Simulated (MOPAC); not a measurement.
# BBrCl (SMILES Cl[B]Br): PM3

What is the vertical ionisation energy of BBrCl at PM3? 

The calculation is run with MOPAC 23.2.5.

9 further runs of the same task are left out: 9 set aside as unsound or not needed.

## Step 1: The molecule

BBrCl has 3 atoms, charge 0, and is taken as a doublet. As SMILES, `Cl[B]Br`. The shape was relaxed beforehand at PM3.

Bond lengths: Cl1–B2 1.549 Å, B2–Br3 1.730 Å. Angles: Cl1–B2–Br3 141.2°.

## Step 2: The harmonic vibrations at PM3

File job.mop:

```
THERMO UHF DOUBLET FORCE PM3 AUX(PRECISION=6) THREADS=1
BBrCl

Cl    -0.187398 1     1.500726 1     0.048810 1
B     -0.279994 1    -0.030987 1    -0.160840 1
Br     0.589268 1    -1.491299 1     0.162919 1
```

Command:

```sh
mopac job.mop
```

job.out:

```text
MOPAC v23.2.5
PM3 CALCULATION RESULTS
[...]
           Empirical Formula: Cl B Br  =     3 atoms
      MOLECULAR POINT GROUP   :   Cs
[...]
 DIPOLE           X         Y         Z       TOTAL
 POINT-CHG.    -2.773    -0.328     0.000     2.793
 HYBRID        -0.141     0.797     0.000     0.809
 SUM           -2.914     0.469     0.000     2.951
          GRADIENT NORM =   0.05378
[...]
          ZERO POINT ENERGY       2.498 KCAL/MOL
[...]
 FREQUENCY           207.24         Cl1 -- Br3         +42.0% (127.5%)     99.5%
[...]
 FREQUENCY           468.27         Cl1 -- B 2         +45.8% ( 87.9%)     39.0%
[...]
 FREQUENCY          1072.09         Cl1 -- B 2         +52.7% ( 97.3%)     93.7%
[...]
   TEMP. (K)   PARTITION FUNCTION   H.O.F.    ENTHALPY  HEAT CAPACITY ENTROPY
                                   KCAL/MOL   CAL/MOLE    CAL/K/MOL  CAL/K/MOL
 298.00  VIB.     0.1776D+01                   517.7705     3.4535     2.8783
         ROT.     0.3109D+05                   888.2803     2.9808    23.5379
         INT.     0.5521D+05                  1406.0508     6.4343    26.4163
         TRA.     0.1370D+28                  1480.4672     4.9680    40.4086
         TOT.                        4.296    2886.5180    11.4023    66.8249
 200.00  VIB.     0.1337D+01                   221.3156     2.5425     1.6841
         ROT.     0.1710D+05                   596.1613     2.9808    22.3493
[...]
           FORCE CONSTANT IN CARTESIAN COORDINATES (Millidynes/A)
    ATOM   CHEMICAL       X               Y               Z
   NUMBER   SYMBOL  FORCE CONSTANT  FORCE CONSTANT  FORCE CONSTANT
      1      Cl        3.562052        0.148335        0.004139
      2       B        5.848417        1.558248        0.020079
      3      Br        2.061310        1.287164        0.002806
[...]
 * JOB ENDED NORMALLY *
[...]
```

Run time: 0.06 s. Hardware: 1 thread of Arm Neoverse V1, shared host.

## Step 3: The singlet cation: the energy at PM3

File mol.mop:

```
charge=1 disp 1scf singlet pm3 aux(precision=9) threads=1
BBrCl

Cl    -0.187398 1     1.500726 1     0.048810 1
B     -0.279994 1    -0.030987 1    -0.160840 1
Br     0.589268 1    -1.491299 1     0.162919 1
```

Command:

```sh
mopac mol.mop
```

mol.out:

```text
MOPAC v23.2.5
PM3 CALCULATION RESULTS

 *  PM3        - The PM3 Hamiltonian to be used
 *  SINGLET    - SPIN STATE DEFINED AS A SINGLET
 *
 *
 *
 *                 CHARGE ON SYSTEM = +1
 *
 *
 *
 *  1SCF       - DO 1 SCF AND THEN STOP
 *  THREADS=1  - MULTI-THREADING NOT USED
 *  AUX        - OUTPUT AUXILIARY INFORMATION
 *  DISP       - PRINT DISPERSION AND HYDROGEN BOND ENERGIES
charge=1 disp 1scf singlet pm3 aux(precision=9) threads=1
 BBrCl

   ATOM   CHEMICAL          X               Y               Z
  NUMBER   SYMBOL      (ANGSTROMS)     (ANGSTROMS)     (ANGSTROMS)

     1      Cl         -0.18739800  *   1.50072600  *   0.04881000  *
     2       B         -0.27999400  *  -0.03098700  *  -0.16084000  *
     3      Br          0.58926800  *  -1.49129900  *   0.16291900  *

          CARTESIAN COORDINATES

    NO.       ATOM           X           Y           Z

     1        Cl         -0.1874      1.5007      0.0488
     2         B         -0.2800     -0.0310     -0.1608
     3        Br          0.5893     -1.4913      0.1629

           Empirical Formula: Cl B Br  =     3 atoms

      MOLECULAR POINT GROUP   :   Cs

 SINGLET STATE CALCULATION

      RHF CALCULATION, NO. OF DOUBLY OCCUPIED LEVELS = 8

 -------------------------------------------------------------------------------
 charge=1 disp 1scf singlet pm3 aux(precision=9) threads=1
 BBrCl

     1SCF WAS SPECIFIED, SO BFGS WAS NOT USED
     SCF FIELD WAS ACHIEVED

                              PM3 CALCULATION

          FINAL HEAT OF FORMATION =        195.92077 KCAL/MOL =     819.73250 KJ/MOL

          TOTAL ENERGY            =     -17469.81388 KCAL/MOL = ELECTRONIC ENERGY + CORE-CORE REPULSION
          ENERGY OF ATOMS         =      17665.73465 KCAL/MOL
                              SUM =        195.92077 KCAL/MOL
          DISPERSION ENERGY       =          0.00000 KCAL/MOL
                              SUM =        195.92077 KCAL/MOL = FINAL HEAT OF FORMATION

          TOTAL ENERGY            =       -757.56283 EV
          ELECTRONIC ENERGY       =      -1317.68383 EV
          CORE-CORE REPULSION     =        560.12100 EV
          COSMO AREA              =         98.28 SQUARE ANGSTROMS
          COSMO VOLUME            =         82.56 CUBIC ANGSTROMS

          IONIZATION POTENTIAL    =         16.374528 EV
          HOMO LUMO ENERGIES (EV) =        -16.375 -6.541
          NO. OF FILLED LEVELS    =          8
          MOLECULAR WEIGHT        =        126.1670         POINT GROUP:  Cs

          MOLECULAR DIMENSIONS (Angstroms)

            Atom       Atom       Distance
           Br     3   Cl     1     3.09329
            B     2   Br     3     0.54265
            B     2   Br     3     0.00000

          SCF CALCULATIONS        =          1

          WALL-CLOCK TIME         =      0.000 SECONDS
          COMPUTATION TIME        =      0.006 SECONDS

   ATOM   CHEMICAL          X               Y               Z
  NUMBER   SYMBOL      (ANGSTROMS)     (ANGSTROMS)     (ANGSTROMS)

     1      Cl         -0.18739800  *   1.50072600  *   0.04881000  *
     2       B         -0.27999400  *  -0.03098700  *  -0.16084000  *
     3      Br          0.58926800  *  -1.49129900  *   0.16291900  *

                             CARTESIAN COORDINATES

   1   Cl       -0.187398000     1.500726000     0.048810000
   2    B       -0.279994000    -0.030987000    -0.160840000
   3   Br        0.589268000    -1.491299000     0.162919000

           Empirical Formula: Cl B Br  =     3 atoms

      MOLECULAR POINT GROUP   :   Cs

                  EIGENVALUES
 -62.01015 -32.31058 -25.40110 -20.48319 -19.35154 -19.11262 -16.39284 -16.37453
  -6.54083  -6.16437  -5.19046  -4.13811

              NET ATOMIC CHARGES AND DIPOLE CONTRIBUTIONS

  ATOM NO.   TYPE          CHARGE      No. of ELECS.   s-Pop       p-Pop
    1         Cl           1.051634        5.9484     1.94487     4.00349
    2          B          -0.580612        3.5806     1.22128     2.35933
    3         Br           0.528977        6.4710     1.89395     4.57708
 DIPOLE           X         Y         Z       TOTAL
 POINT-CHG.    -0.093     6.402     0.614     6.432
 HYBRID        -0.543    -0.506    -0.349     0.820
 SUM           -0.636     5.896     0.264     5.936

          ATOMIC ORBITAL ELECTRON POPULATIONS

     Atom    s        px        py        pz
    1 Cl   1.94487   1.49898   1.00936   1.49515
    2  B   1.22128   0.67415   1.02825   0.65693
    3 Br   1.89395   1.48445   1.32874   1.76388

 *                    *
 * JOB ENDED NORMALLY *
 *                    *

 TOTAL JOB TIME:             0.01 SECONDS

 == MOPAC DONE ==
```

It took 0.02 s on 1 thread of Arm Neoverse V1, shared host.

## Step 4: Results

Level: PM3.

| quantity | value |
| --- | --- |
| run 2, PM3: heat of formation | 4.3 kcal/mol |
| run 2, PM3: lowest harmonic wavenumber | 207 cm⁻¹ |
| run 2, PM3: highest harmonic wavenumber | 1072 cm⁻¹ |
| run 2, PM3: zero-point energy | 10.5 kJ/mol |
| singlet cation: total energy | -27.83992 Eh |
| singlet cation: HOMO energy | -16.38 eV |
| singlet cation: LUMO energy | -6.54 eV |
| singlet cation: HOMO–LUMO gap | 9.83 eV |
| singlet cation: heat of formation | 195.9 kcal/mol |
| vertical ionisation energy (to the singlet cation) | 8.310 eV |

The vertical ionisation energy comes to 8.31 eV (802 kJ/mol). Only the singlet of the ionised species was computed; a triplet could lie lower. All 3 modes (run 2, PM3) are real, so the shape is a minimum at this level.
